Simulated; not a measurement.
# AsH3 (arsine) at revPBE/STO-3G

Aim: the electronic atomisation energy of AsH3 (arsine) at revPBE/STO-3G, from 3 runs. 

The calculation is run with an electronic-structure code.

29 further runs of the same task are left out: 1 that didn't finish, 28 set aside as unsound or not needed.

## 1. The structure to begin with

AsH3 has 4 atoms, charge 0, and is taken as a singlet. SMILES: `[AsH3]`. The coordinates come from a PBE0-D4/def2-TZVP relaxation.

Bond lengths: As1–H2 1.522 Å, As1–H3 1.522 Å, As1–H4 1.522 Å. Angles: H2–As1–H3 92.0°, H2–As1–H4 92.0°, H3–As1–H4 92.0°.

## 2. The energy at revPBE/STO-3G

job.yaml reads:

```yaml
crystal:
  periodic: [false, false, false]
  atoms:
    - {symbol: As, position_ang: [-0.215800, 0.487600, -0.346000]}
    - {symbol: H, position_ang: [0.349900, 0.630300, 1.059400]}
    - {symbol: H, position_ang: [-1.068000, -0.705500, 0.061100]}
    - {symbol: H, position_ang: [0.933900, -0.412500, -0.774500]}
basis:
  gaussian:
    orbitals: STO-3G
accuracy: high
hamiltonian:
  xc: {name: revPBE}
```

On the command line:

```bash
$ dft run job.yaml --threads 1 --pin off --max-ram 2610MiB --events-out events.jsonl --progress --plain --runs-dir runs
```

Standard output:

```text
Warning: RAYON_NUM_THREADS=1 ignored (pool sized by the plan → 1); use --threads N
Functional definition: revPBE
  name "revPBE"
  parameter kappa = 1.245
  parameter beta = 0.06672455060314922
  exchange = pbe_x(kappa = kappa, mu = beta*pi^2/3)
  correlation = pbe_c(beta = beta)
262 factors; integrals over basis functions are off by at most 1.8e-8 eV
mean field evaluation 1: about -60196.1173 eV, gradient 6.7e0 eV
mean field evaluation 2: about -60196.1843 eV, gradient 4.6e0 eV
mean field evaluation 4: about -60196.2726 eV, gradient 1.0e-2 eV
mean field evaluation 8: about -60196.2371 eV, gradient 3.7e-4 eV
mean field -60196.23712394 eV, -2212.1709118298 hartree, gradient 3.7e-8 eV, S^2 0.000000; 0 other end points of the search recorded, 0 dependent functions left out
reference -60196.23712589 eV, -2212.1709119014 hartree; 18, 18 occupied and 3, 3 virtual orbitals, 262 factors
Total energy: -60196.23712589 eV, -2212.1709119014 hartree
```

Run time: 0.6 s. Hardware: 1 thread of Intel Xeon Platinum 8488C (Sapphire Rapids), shared host.

## 3. The As atom at the same level

job.yaml reads:

```yaml
basis:
  gaussian: {orbitals: STO-3G}
crystal:
  periodic: [false, false, false]
  atoms:
    - {symbol: As, position_ang: [0.000000, 0.000000, 0.000000]}
magnetization: {spin_polarized: true, initial_magnetization: 3}
hamiltonian: {xc: {name: revPBE}}
accuracy: high
```

Run the same way, it converges to -2210.27530 Eh (log not shown).

## 4. The H atom

job.yaml reads:

```yaml
crystal:
  periodic: [false, false, false]
  atoms:
    - symbol: H
      position_ang: [0.000000, 0.000000, 0.000000]
basis:
  gaussian: {orbitals: STO-3G}
magnetization: {spin_polarized: true, initial_magnetization: 1}
hamiltonian: {xc: {name: revPBE}}
accuracy: high
```

Run the same way, it converges to -0.47010 Eh (log not shown).

## 5. Outcome

At revPBE/STO-3G:

| quantity | value |
| --- | --- |
| molecule: total energy | -2212.17091 Eh |
| As atom: total energy | -2210.27530 Eh |
| As atom: ⟨S²⟩ | 3.750 |
| H atom: total energy | -0.47010 Eh |
| H atom: ⟨S²⟩ | 0.750 |
| electronic atomisation energy | 13.206 eV |

What this shows: Taking the molecule apart into free atoms costs 13.21 eV (305 kcal/mol), before zero-point energy and without spin-orbit coupling. In a minimal basis such a difference can be off by several eV, whatever the method.
